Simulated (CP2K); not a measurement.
**CH3NSSi (SMILES N#CS[SiH3]) at GFN0-xTB**

What is the energy change on altering one bond length of CH3NSSi at GFN0-xTB? 

The results are computed with CP2K 2026.2.

4 further runs of the same task are left out: 2 that didn't finish, 2 set aside as unsound or not needed.

**1. The structure to begin with**

CH3NSSi: 7 atoms, total charge 0, spin state singlet. SMILES: `N#CS[SiH3]`. Geometry: relaxed at GFN2-xTB.

Bond lengths: N1–C2 1.146 Å, C2–S3 1.667 Å, S3–Si4 2.182 Å, Si4–H5 1.455 Å, Si4–H6 1.453 Å, Si4–H7 1.455 Å. Angles: N1–C2–S3 179.6°, C2–S3–Si4 96.1°, S3–Si4–H5 106.4°, S3–Si4–H6 100.2°, S3–Si4–H7 106.7°, H5–Si4–H6 114.4°, H5–Si4–H7 113.2°, H6–Si4–H7 114.5°.

**2. Energy and gradient at GFN0-xTB**

File molecule.xyz:

```xyz
7

N      0.984100    -2.418820     0.756760
C      0.855860    -1.298290     0.961130
S      0.678720     0.331750     1.264130
Si    -0.483810     0.777100    -0.527450
H     -1.698880    -0.017910    -0.436470
H     -0.686560     2.205190    -0.352980
H      0.350580     0.420990    -1.665120
```

File mol.inp:

```
&GLOBAL
  PROJECT mol
  RUN_TYPE ENERGY_FORCE
  PRINT_LEVEL MEDIUM
&END GLOBAL
&FORCE_EVAL
  METHOD Quickstep
  &DFT
    &QS
      METHOD XTB
      EPS_DEFAULT 1.0E-10
      &XTB
        GFN_TYPE 0
        CHECK_ATOMIC_CHARGES F
      &END XTB
    &END QS
    &POISSON
      PERIODIC NONE
      POISSON_SOLVER ANALYTIC
    &END POISSON
    # SCF settings
    &SCF
      SCF_GUESS ATOMIC
      EPS_SCF 1.0E-06
      MAX_SCF 150
      ADDED_MOS 8
      &DIAGONALIZATION
        ALGORITHM STANDARD
      &END DIAGONALIZATION
      &MIXING
        METHOD DIRECT_P_MIXING
        ALPHA 0.4
      &END MIXING
    &END SCF
    # extra output
    &PRINT
      &MOMENTS
        PERIODIC F
        REFERENCE COM
        MAX_MOMENT 1
      &END MOMENTS
      &MO ON
        ENERGIES T
        OCCUPATION_NUMBERS T
        NDIGITS 6
        &EACH
          QS_SCF 0
        &END EACH
        ADD_LAST NUMERIC
      &END MO
      &HIRSHFELD OFF
      &END HIRSHFELD
    &END PRINT
  &END DFT
  &SUBSYS
    &CELL
      ABC 14.7 16.6 14.9
      PERIODIC NONE
    &END CELL
    &TOPOLOGY
      COORD_FILE_NAME molecule.xyz
      COORD_FILE_FORMAT XYZ
      &CENTER_COORDINATES
      &END CENTER_COORDINATES
    &END TOPOLOGY
  &END SUBSYS
  # extra output
  &PRINT
    &FORCES ON
    &END FORCES
  &END PRINT
&END FORCE_EVAL
```

Run with:

```sh
$ OMP_NUM_THREADS=1 cp2k.psmp -i mol.inp -o mol.out
```

What it wrote:

```text
CP2K| version string:                                       CP2K version 2026.2
[...]
 GLOBAL| Method name                                                        CP2K
[...]
 GLOBAL| Run type                                                   ENERGY_FORCE
[...]
                             - Atoms:                                          7
[...]
                             - Spherical basis functions:                     32
[...]
 Number of electrons:                                                         22
[...]
 TB_DIPOLE| Moment [Debye]         -2.21997454       6.19628799      -1.43441275
 TB_DIPOLE| Derivative [a.u.]       0.00000000       0.00000000       0.00000000
[...]
 ENERGY| Total FORCE_EVAL ( QS ) energy [hartree]            -11.843777305472736
 FORCES| Atomic forces [hartree/bohr]
 FORCES|   Atom     x               y               z               |f|
 FORCES|      1  3.42942143E-03 -3.51114678E-02 -7.16276471E-03   3.59983514E-02
 FORCES|      2 -4.07831040E-03  5.01538567E-02  1.14691353E-02   5.16099120E-02
 FORCES|      3 -5.19459596E-03 -1.40189040E-02 -1.38981268E-02   2.04125311E-02
 FORCES|      4  1.04550074E-02 -4.21642522E-03  1.60806933E-02   1.96385875E-02
 FORCES|      5  6.21946494E-04  2.27077007E-03 -2.87763838E-03   3.71806627E-03
 FORCES|      6 -1.83298836E-03 -5.34266800E-04 -3.33147507E-03   3.83979342E-03
 FORCES|      7 -3.40048062E-03  1.45643712E-03 -2.79823645E-04   3.70982194E-03
 FORCES| Sum     4.20670443E-17 -5.50774704E-16  4.17417836E-18
 FORCES| Total atomic force                                       5.52394636E-16
[...]
```

It took 0.26 s on 1 thread of Arm Neoverse V1, shared host.

**3. The distorted shape at the same level**

File molecule.xyz:

```xyz
7

N      0.862590    -2.498323     0.765858
C      0.734350    -1.377793     0.970228
S      0.557210     0.252247     1.273228
Si    -0.605320     0.697597    -0.518352
H     -1.698880    -0.017910    -0.436470
H     -0.808070     2.125687    -0.343882
H      0.229070     0.341487    -1.656022
```

File molecule.inp:

```
&GLOBAL
  PROJECT_NAME molecule
  RUN_TYPE ENERGY_FORCE
  PRINT_LEVEL MEDIUM
&END GLOBAL
&FORCE_EVAL
  METHOD QS
  &DFT
    CHARGE 0
    MULTIPLICITY 1
    &QS
      METHOD XTB
      EPS_DEFAULT 1.0E-10
      &XTB
        GFN_TYPE 0
        CHECK_ATOMIC_CHARGES F
      &END XTB
    &END QS
    &POISSON
      PERIODIC NONE
      POISSON_SOLVER ANALYTIC
    &END POISSON
    &SCF
      SCF_GUESS ATOMIC
      EPS_SCF 1.0E-06
      MAX_SCF 150
      ADDED_MOS 8
      &DIAGONALIZATION
        ALGORITHM STANDARD
      &END DIAGONALIZATION
      &MIXING
        METHOD DIRECT_P_MIXING
        ALPHA 0.4
      &END MIXING
    &END SCF
    &PRINT
      &MOMENTS
        PERIODIC F
        REFERENCE COM
        MAX_MOMENT 1
      &END MOMENTS
      &MO ON
        ENERGIES T
        OCCUPATION_NUMBERS T
        NDIGITS 6
        &EACH
          QS_SCF 0
        &END EACH
        ADD_LAST NUMERIC
      &END MO
      &HIRSHFELD OFF
      &END HIRSHFELD
    &END PRINT
  &END DFT
  &SUBSYS
    &CELL
      ABC [angstrom] 14.6 16.6 14.9
      PERIODIC NONE
    &END CELL
    &TOPOLOGY
      COORD_FILE_NAME molecule.xyz
      COORD_FILE_FORMAT XYZ
      &CENTER_COORDINATES
      &END CENTER_COORDINATES
    &END TOPOLOGY
  &END SUBSYS
  &PRINT
    &FORCES ON
    &END FORCES
  &END PRINT
&END FORCE_EVAL
```

Run with:

```sh
$ OMP_NUM_THREADS=1 cp2k.psmp -i molecule.inp > molecule.out 2>&1
```

What it wrote:

```text
CP2K| version string:                                       CP2K version 2026.2
[...]
 GLOBAL| Method name                                                        CP2K
[...]
 GLOBAL| Run type                                                   ENERGY_FORCE
[...]
                             - Atoms:                                          7
[...]
                             - Spherical basis functions:                     32
[...]
 Number of electrons:                                                         22
[...]
 TB_DIPOLE| Moment [Debye]         -2.63885937       5.94840565      -1.42490532
 TB_DIPOLE| Derivative [a.u.]       0.00000000       0.00000000       0.00000000
[...]
 ENERGY| Total FORCE_EVAL ( QS ) energy [hartree]            -11.835783038265335
 FORCES| Atomic forces [hartree/bohr]
 FORCES|   Atom     x               y               z               |f|
 FORCES|      1  3.51834597E-03 -3.52179484E-02 -7.19317499E-03   3.61168163E-02
 FORCES|      2 -4.34676382E-03  5.04385931E-02  1.15338981E-02   5.19227968E-02
 FORCES|      3 -4.09695719E-03 -1.37591080E-02 -1.35455837E-02   1.97378051E-02
 FORCES|      4  6.75459362E-02  3.32566628E-02  1.16645388E-02   7.61874043E-02
 FORCES|      5 -6.08576273E-02 -3.79536988E-02  1.64753974E-03   7.17415392E-02
 FORCES|      6 -2.59250835E-04  7.44809361E-04 -3.34887371E-03   3.44048065E-03
 FORCES|      7 -1.50368295E-03  2.49069001E-03 -7.58344132E-04   3.00660689E-03
 FORCES| Sum    -6.96057795E-17  3.41306844E-16  8.91214186E-17
 FORCES| Total atomic force                                       3.59552435E-16
[...]
```

Run time: 0.28 s. Hardware: 1 thread of Arm Neoverse V1, shared host.

**4. What came out**

At GFN0-xTB:

| quantity | value |
| --- | --- |
| first shape: total energy | -11.84378 Eh |
| first shape: dipole moment (from atomic charges alone) | 6.74 D |
| first shape: HOMO energy | -11.43 eV |
| first shape: LUMO energy | -7.26 eV |
| first shape: HOMO–LUMO gap | 4.17 eV |
| first shape: dispersion energy | -5.48 kJ/mol |
| first shape: largest force on an atom | 2.654 eV/Å |
| distorted shape: total energy | -11.83578 Eh |
| distorted shape: dipole moment (from atomic charges alone) | 6.66 D |
| distorted shape: HOMO energy | -11.42 eV |
| distorted shape: LUMO energy | -7.25 eV |
| distorted shape: HOMO–LUMO gap | 4.17 eV |
| distorted shape: dispersion energy | -5.56 kJ/mol |
| distorted shape: largest force on an atom | 3.918 eV/Å |
| energy change with the Si4–H5 bond shortened from 1.455 to 1.309 Å | 0.218 eV |

**Reading.** With the Si4–H5 bond shortened from 1.455 to 1.309 Å the energy rises by 0.22 eV (21.0 kJ/mol). The first shape isn't relaxed at this level, so the change isn't measured from a minimum. The largest force (first shape) is 2.65 eV/Å: the shape isn't a stationary point for this species at this level. The dipole (first shape) comes from point charges on the atoms alone, without atomic dipoles, so it is partial. The dipole (distorted shape) comes from point charges on the atoms alone, without atomic dipoles, so it is partial.
